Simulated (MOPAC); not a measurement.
# C3F8 (perfluoropropane): PM6-D3H4

What is the vertical ionisation energy of C3F8 (perfluoropropane) at PM6-D3H4? 

The results are computed with MOPAC 23.2.5.

3 further runs of the same task are left out: 1 that didn't finish, 2 set aside as unsound or not needed.

## Step 1: The structure to begin with

C3F8: 11 atoms, total charge 0, spin state singlet. SMILES: `FC(F)(F)C(F)(F)C(F)(F)F`. Geometry: optimised at PM6-D3H4.

Bond lengths: F1–C2 1.337 Å, C2–F3 1.337 Å, C2–F4 1.337 Å, C2–C5 1.565 Å, C5–F6 1.351 Å, C5–F7 1.351 Å, C5–C8 1.565 Å, C8–F9 1.337 Å, C8–F10 1.337 Å, C8–F11 1.337 Å. Some angles: F1–C2–F3 105.0°, F1–C2–F4 105.0°, F1–C2–C5 113.6°, F3–C2–F4 105.0°, F3–C2–C5 113.6°, F4–C2–C5 113.7°, C2–C5–F6 109.6°, C2–C5–F7 109.6°, C2–C5–C8 115.3°, F6–C5–F7 102.5°.

## Step 2: Vibrational wavenumbers at PM6-D3H4

input.mop reads:

```
PM6-D3H4 FORCE THERMO(200,600,200) AUX(PRECISION=6) T=10M THREADS=1
PM6-D3H4 frequencies

F      0.643476 1    -1.153026 1    -1.598490 1
C     -0.391233 1    -0.395571 1    -1.220086 1
F     -1.359486 1    -1.262523 1    -0.906372 1
F     -0.810989 1     0.200020 1    -2.340783 1
C     -0.047680 1     0.605800 1    -0.067501 1
F     -1.115231 1     1.395917 1     0.178681 1
F      0.877623 1     1.490648 1    -0.498084 1
C      0.436671 1    -0.051381 1     1.267689 1
F      0.731353 1     0.833643 1     2.225177 1
F      1.541009 1    -0.792494 1     1.130873 1
F     -0.464508 1    -0.870168 1     1.819978 1
```

Run with:

```bash
$ mopac input.mop
```

input.out:

```text
MOPAC v23.2.5
PM6-D3H4 CALCULATION RESULTS
[...]
           Empirical Formula: C3 F8  =    11 atoms
      MOLECULAR POINT GROUP   :   C2v
[...]
 DIPOLE           X         Y         Z       TOTAL
 POINT-CHG.     0.167    -0.221    -0.043     0.281
 HYBRID         0.023    -0.030    -0.006     0.039
 SUM            0.190    -0.252    -0.049     0.319
          GRADIENT NORM =   0.01989
[...]
          ZERO POINT ENERGY      25.707 KCAL/MOL
[...]
 FREQUENCY            29.30         C  8 -- F 11          +8.8% (471.3%)      0.1%
[...]
 FREQUENCY            56.65         C  5 -- F  7          +9.2% (252.4%)      0.5%
[...]
 FREQUENCY          1313.25         C  8 -- F  9         +15.3% ( 65.7%)     94.0%
[...]
 FREQUENCY          1318.07         F  1 -- C  2         +13.7% ( 62.0%)     81.2%
[...]
 FREQUENCY          1337.30         C  2 -- F  3         +12.8% ( 59.6%)     79.3%
[...]
 FREQUENCY          1342.29         C  2 -- F  4         +14.3% ( 62.6%)     89.6%
[...]
   TEMP. (K)   PARTITION FUNCTION   H.O.F.    ENTHALPY  HEAT CAPACITY ENTROPY
                                   KCAL/MOL   CAL/MOLE    CAL/K/MOL  CAL/K/MOL
 298.00  VIB.     0.1272D+04                  4559.7914    28.5178    29.5073
         ROT.     0.3851D+06                   888.2803     2.9808    28.5386
         INT.     0.4900D+09                  5448.0717    31.4986    58.0459
         TRA.     0.2492D+28                  1480.4672     4.9680    41.5978
         TOT.                     -413.539    6928.5389    36.4667    99.6437
 200.00  VIB.     0.9703D+02                  2103.1019    21.2331    19.6070
         ROT.     0.2117D+06                   596.1613     2.9808    27.3499
[...]
           FORCE CONSTANT IN CARTESIAN COORDINATES (Millidynes/A)
    ATOM   CHEMICAL       X               Y               Z
   NUMBER   SYMBOL  FORCE CONSTANT  FORCE CONSTANT  FORCE CONSTANT
      1       F        8.063657        0.902735        0.908456
      2       C        8.866859        8.754982        8.364642
      3       F        1.509611        7.461088        0.904150
      4       F        1.469148        1.893932        6.484386
      5       C        8.513228        8.397700        6.869296
      6       F        7.483277        0.965651        0.815885
      7       F        1.536899        6.923129        0.804784
      8       C        8.979736        8.938224        8.068523
      9       F        2.275981        3.203737        4.367749
     10       F        7.914603        0.932012        1.028234
[...]
 * JOB ENDED NORMALLY *
[...]
```

It took 0.1 s on 1 thread of Intel Xeon 6975P-C (Granite Rapids), shared host.

## Step 3: The doublet cation: the energy at PM6-D3H4

c3f8.mop reads:

```
PM6-D3H4 1SCF CHARGE=1 DISP AUX(PRECISION=9) THREADS=1
C3F8 energy

F      0.643476 1    -1.153026 1    -1.598490 1
C     -0.391233 1    -0.395571 1    -1.220086 1
F     -1.359486 1    -1.262523 1    -0.906372 1
F     -0.810989 1     0.200020 1    -2.340783 1
C     -0.047680 1     0.605800 1    -0.067501 1
F     -1.115231 1     1.395917 1     0.178681 1
F      0.877623 1     1.490648 1    -0.498084 1
C      0.436671 1    -0.051381 1     1.267689 1
F      0.731353 1     0.833643 1     2.225177 1
F      1.541009 1    -0.792494 1     1.130873 1
F     -0.464508 1    -0.870168 1     1.819978 1
```

Run with:

```bash
$ mopac c3f8.mop
```

c3f8.out:

```text
MOPAC v23.2.5
PM6-D3H4 CALCULATION RESULTS
[...]
           Empirical Formula: C3 F8  =    11 atoms
      MOLECULAR POINT GROUP   :   C2v
[...]
     SCF FIELD WAS ACHIEVED
[...]
                              SUM =        -99.22746 KCAL/MOL = FINAL HEAT OF FORMATION
          TOTAL ENERGY            =      -4123.90270 EV
          ELECTRONIC ENERGY       =     -14808.11697 EV
          CORE-CORE REPULSION     =      10684.21427 EV
          COSMO AREA              =        146.57 SQUARE ANGSTROMS
          COSMO VOLUME            =        146.10 CUBIC ANGSTROMS
          IONIZATION POTENTIAL    =         19.715114 EV
          ALPHA SOMO LUMO (EV)    =        -19.715 -6.622
          BETA  SOMO LUMO (EV)    =        -20.403-13.130
          NO. OF ALPHA ELECTRONS  =         34
          NO. OF BETA  ELECTRONS  =         33
          MOLECULAR WEIGHT        =        188.0202         POINT GROUP:  C2v
[...]
                             CARTESIAN COORDINATES
   1    F        0.643476000    -1.153026000    -1.598490000
   2    C       -0.391233000    -0.395571000    -1.220086000
   3    F       -1.359486000    -1.262523000    -0.906372000
   4    F       -0.810989000     0.200020000    -2.340783000
   5    C       -0.047680000     0.605800000    -0.067501000
   6    F       -1.115231000     1.395917000     0.178681000
   7    F        0.877623000     1.490648000    -0.498084000
   8    C        0.436671000    -0.051381000     1.267689000
   9    F        0.731353000     0.833643000     2.225177000
  10    F        1.541009000    -0.792494000     1.130873000
  11    F       -0.464508000    -0.870168000     1.819978000
           Empirical Formula: C3 F8  =    11 atoms
[...]
              NET ATOMIC CHARGES AND DIPOLE CONTRIBUTIONS
  ATOM NO.   TYPE          CHARGE      No. of ELECS.   s-Pop       p-Pop
    1          F          -0.008180        7.0082     1.97428     5.03390
    2          C           0.364715        3.6353     1.20093     2.43435
    3          F          -0.008643        7.0086     1.97428     5.03437
    4          F           0.030144        6.9699     1.97480     4.99506
    5          C           0.180454        3.8195     1.25088     2.56866
    6          F           0.031734        6.9683     1.97582     4.99245
    7          F           0.031737        6.9683     1.97582     4.99244
    8          C           0.364716        3.6353     1.20093     2.43435
    9          F           0.030145        6.9699     1.97480     4.99506
   10          F          -0.008651        7.0087     1.97427     5.03438
   11          F          -0.008170        7.0082     1.97428     5.03389
 DIPOLE           X         Y         Z       TOTAL
 POINT-CHG.    -0.044     0.525    -0.058     0.530
 HYBRID        -0.033     0.384    -0.042     0.388
 SUM           -0.077     0.909    -0.100     0.917
[...]
                    (S**2)  =    0.756558
[...]
 * JOB ENDED NORMALLY *
[...]
```

Wall time 0.04 s (1 thread of Intel Xeon 6975P-C (Granite Rapids), shared host).

## Step 4: Results

Level: PM6-D3H4.

| quantity | value |
| --- | --- |
| run 2, PM6-D3H4: heat of formation | -413.5 kcal/mol |
| run 2, PM6-D3H4: lowest harmonic wavenumber | 29 cm⁻¹ |
| run 2, PM6-D3H4: highest harmonic wavenumber | 1342 cm⁻¹ |
| run 2, PM6-D3H4: zero-point energy | 107.6 kJ/mol |
| doublet cation: total energy | -151.55063 Eh |
| doublet cation: HOMO energy (over α and β) | -19.71 eV |
| doublet cation: dispersion energy | -4.85 kJ/mol |
| doublet cation: heat of formation | -99.2 kcal/mol |
| doublet cation: ⟨S²⟩ | 0.757 |
| vertical ionisation energy (to the doublet cation) | 13.630 eV |

In words: Removing an electron at fixed nuclei costs 13.63 eV (314 kcal/mol). All 27 modes (run 2, PM6-D3H4) are real, though the softest (29 cm⁻¹) is within numerical noise.
